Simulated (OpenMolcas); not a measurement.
**A workflow on GaBH3ClO (SMILES O[B](Cl)[GaH2])**

Aim: a series of 10 runs (HF/ANO-S-VDZ, CASSCF(8,8)/ANO-S-VDZ, MC-PDFT[tPBE](8,8)/ANO-S-VDZ, CASPT2(8,8)/ANO-S-VDZ, MC-PDFT[ftBLYP](8,8)/ANO-S-VDZ) of GaBH3ClO. 

The results are computed with OpenMolcas 26.06.

2 further runs of the same task are left out: 1 that didn't finish, 1 set aside as unsound or not needed.

## (1) The molecule

GaBH3ClO: 7 atoms, total charge 0, spin state singlet. As SMILES, `O[B](Cl)[GaH2]`. The shape is that of a PBE0-D4/def2-TZVP optimisation. This is one conformer, not always the lowest.

Bond lengths: O1–B2 1.344 Å, B2–Cl3 1.789 Å, B2–Ga4 2.095 Å, O1–H5 0.965 Å, Ga4–H6 1.572 Å, Ga4–H7 1.572 Å. Angles: O1–B2–Cl3 118.4°, O1–B2–Ga4 123.4°, Cl3–B2–Ga4 118.3°, B2–O1–H5 114.1°, B2–Ga4–H6 121.3°, B2–Ga4–H7 121.3°, H6–Ga4–H7 117.4°.

## (2) A single-point energy at HF/ANO-S-VDZ (run 1)

The input, mol.xyz:

```xyz
7

O     -0.845500    -1.229100     0.927100
B     -0.031900    -0.664900     0.017900
Cl     0.899000    -1.736200    -1.070500
Ga     0.202400     1.406200    -0.190800
H     -0.850900    -2.194300     0.905900
H     -0.691300     2.232500    -1.186100
H      1.318000     2.185900     0.596500
```

The input, step1.input:

```
* BClGaH3O Hartree-Fock
>>> EXPORT MOLCAS_PRINT=2

&GATEWAY
  Coord=mol.xyz
  Basis=ANO-S-VDZ
  Group=NoSym

&SEWARD

&SCF
  PrOrbitals=1 1
```

Launch:

```sh
$ export MOLCAS_MEM=1860
$ pymolcas step1.input > step1.log
```

Log:

```text
--- Start Module: gateway ---
[...]
--- Stop Module: gateway /rc=_RC_ALL_IS_WELL_ ---
--- Start Module: seward ---
[...]
      Basis functions           59
--- Stop Module: seward /rc=_RC_ALL_IS_WELL_ ---
[...]
--- Start Module: scf ---
[...]
       Convergence after  11 Iterations
[...]
::    Total SCF energy                              -2484.0677856430
[...]
      Total spin, S                                     0.0000000000
[...]
      Total electronic charge=   64.000000
      Total            charge=   -0.000000
[...]
      Dipole Moment (debye):
      Origin of the operator (angstrom)=    0.2336    0.0857   -0.2631
                   X= -6.8829E-01               Y= -7.2212E-01               Z=  7.6218E-01           Total=  1.2554E+00
      Quadrupole Moment (debye*angstrom):
[...]
--- Stop Module: scf /rc=_RC_ALL_IS_WELL_ ---
[...]
```

Wall time 6 s (1 thread of Intel Xeon Platinum 8259CL at 2.50GHz (Skylake/Cascade Lake), shared host); peak memory 0.39 GiB.

## (3) The vertical excitations at CASSCF(8,8)/ANO-S-VDZ (5 states averaged) (run 2)

mol.xyz is that of step 2.

The input, step2.input:

```
* BClGaH3O CASSCF

&GATEWAY
 COORD=mol.xyz
 BASIS=ANO-S-VDZ
 GROUP=NoSym

&SEWARD

&RASSCF
 FILEORB=$CurrDir/step1.ScfOrb
 SPIN=1
 NACTEL=8 0 0
 INACTIVE=28
 RAS2=8
 CIROOT=5 5 1
 ORBLISTING=Nothing
 ORBAPPEAR=Compact
```

Launch:

```sh
$ export MOLCAS_MEM=1860
$ pymolcas step2.input > step2.log
```

Log:

```text
--- Start Module: gateway ---
[...]
      Basis functions           59
[...]
      Number of active orbitals                  8
[...]
      Spin quantum number                      0.0
[...]
      Active orbitals                            8
[...]
      Number of CSFs                          1764
[...]
      Number of root(s) required                 5
[...]
      Convergence after 58 iterations
[...]
      Natural orbitals and occupation numbers for root  1
      sym 1:   1.997202   1.988502   1.966743   1.974627   0.005151   0.008525   0.025698   0.033553
      Natural orbitals and occupation numbers for root  2
      sym 1:   1.995642   1.973843   1.008043   1.937854   0.998757   0.022110   0.006514   0.057237
      Natural orbitals and occupation numbers for root  3
      sym 1:   1.993106   1.969346   1.942964   1.013400   0.991185   0.031063   0.006126   0.052810
      Natural orbitals and occupation numbers for root  4
      sym 1:   1.995840   1.974116   1.950434   1.032675   0.006806   0.977332   0.021128   0.041670
      Natural orbitals and occupation numbers for root  5
      sym 1:   1.998372   1.969508   1.138836   1.883944   0.016114   0.874965   0.019794   0.098467
      ************************************************************************************************************************
      *                                                    Final results                                                     *
[...]
::    RASSCF root number  1 Total energy:  -2484.10127608
::    RASSCF root number  2 Total energy:  -2483.90849024
::    RASSCF root number  3 Total energy:  -2483.90764398
::    RASSCF root number  4 Total energy:  -2483.86344686
::    RASSCF root number  5 Total energy:  -2483.79829014
[...]
      Total electronic charge=   64.000000
      Total            charge=   -0.000000
[...]
```

Wall time 18 s (1 thread of Intel Xeon Platinum 8259CL at 2.50GHz (Skylake/Cascade Lake), shared host); peak memory 0.39 GiB.

The roots found:

```tsv
excited state	energy (eV)
1	5.246
2	5.269
3	6.472
4	8.245
```

Runs 3 to 9 aren't shown in full; the table further down has their settings and results.

## (4) A structure relaxation at CASSCF(8,8)/ANO-S-VDZ (5 states averaged, root 2) (run 10)

mol.xyz is that of step 3.

The input, step10.inp:

```
* BClGaH3O CASSCF

&GATEWAY
  Coord = mol.xyz
  Basis = ANO-S-VDZ
  Group = NoSym
>>> COPY $CurrDir/step2.RasOrb $Project.RasOrb
>>> EXPORT MOLCAS_MAXITER=40
>>> Do While

&SEWARD

&RASSCF
  FileOrb = $Project.RasOrb
  Spin = 1
  Nactel = 8 0 0
  Inactive = 28
  Ras2 = 8
  CIRoot = 5 5 1
  RlxRoot = 2
  OrbListing = Nothing
  OrbAppear = Compact

&SLAPAF
>>> EndDo
```

Launch:

```sh
$ export MOLCAS_MEM=1860
$ pymolcas step10.inp > step10.log
```

Log:

```text
--- Start Module: gateway ---

                                              &GATEWAY

                       available to each process: 1.9 GB of memory, 1 thread

++    Symmetry information:
      ---------------------

                    Character Table for C1

                             E
                    a        1  x, y, xy, Rz, z, xz, Ry, yz, Rx, I
--

++    Basis set information:
      ----------------------

      Basis set label: O.ANO-S...3S2P.

[... 312 lines left out ...]
      Natural orbitals and occupation numbers for root  1
[... 586 lines left out ...]
     Convergence threshold=               1.0000E-04
[... 978 lines left out ...]
       +  Value      Threshold Converged? +  Value      Threshold Converged? +
[... 1066 lines left out ...]
 Convergence not reached yet!
[... 994 lines left out ...]
 * Nuclear coordinates of the final structure / angstrom *
[... 40 lines left out ...]
               6 H6            7 H7
    6 H6       0.000000
    7 H7       2.958815        0.000000

                    **************************************
                    *    Valence Bond Angles / degree    *
                    **************************************
                          Atom centers                 Phi
                      2 B2       1 O1       5 H5       125.70
--
--- Stop Module: slapaf /rc=_RC_NOT_CONVERGED_ ---

.#######################.
.# Convergence problem #.
.#######################.

    Timing: Wall=936.21 User=872.79 System=57.02
```

Wall time 16 min (1 thread of Intel Xeon Platinum 8259CL at 2.50GHz (Skylake/Cascade Lake), shared host); peak memory 0.39 GiB.

The run stopped without converging.

## (5) All runs side by side

```tsv
run	level	starting guess	task	energy (Eh)	dipole moment (D) of the reference	wall time
1	HF/ANO-S-VDZ	–	energy	-2484.067786	1.26	6 s
2	CASSCF(8,8)/ANO-S-VDZ (5 states averaged)	orbitals of step 1	excited	-2484.101276	1.25	18 s
3	MC-PDFT[tPBE](8,8)/ANO-S-VDZ (5 states averaged)	orbitals of step 2	excited	-2486.342275	1.25	27 s
4	CASSCF(8,8)/ANO-S-VDZ (5 states averaged)	orbitals of step 2	excited	-2484.101278	1.25	9.6 s
5	CASPT2(8,8)/ANO-S-VDZ (ipea shift 0.25 Eh, pt2 variant XDW, 5 states averaged, weight exponent 50)	orbitals of step 2	excited	-2484.281861	1.25	19 s
6	CASSCF(8,8)/ANO-S-VDZ (5 states averaged, root 1, time step au 10)	orbitals of step 2	md	-2484.102936	–	3.8 min
7	MC-PDFT[tPBE](8,8)/ANO-S-VDZ	orbitals of step 2	gradient	-2486.339094	1.36	35 s
8	CASSCF(8,8)/ANO-S-VDZ	orbitals of step 2	optimise	-2484.132810	1.76	3 min
9	MC-PDFT[ftBLYP](8,8)/ANO-S-VDZ (5 states averaged)	orbitals of step 2	excited	-2487.380865	–	14 s
10	CASSCF(8,8)/ANO-S-VDZ (5 states averaged, root 2)	orbitals of step 2	optimise	not converged	–	16 min
```

## (6) Summary of results

| quantity | value |
| --- | --- |
| run 9, MC-PDFT[ftBLYP](8,8)/ANO-S-VDZ: energy of the lowest of 5 roots | -2487.38087 Eh |
| run 9, MC-PDFT[ftBLYP](8,8)/ANO-S-VDZ: lowest excitation energy within this active space | 5.35 eV |

All runs together took 25 min, the longest 16 min. 1 of the 10 runs did not end normally.
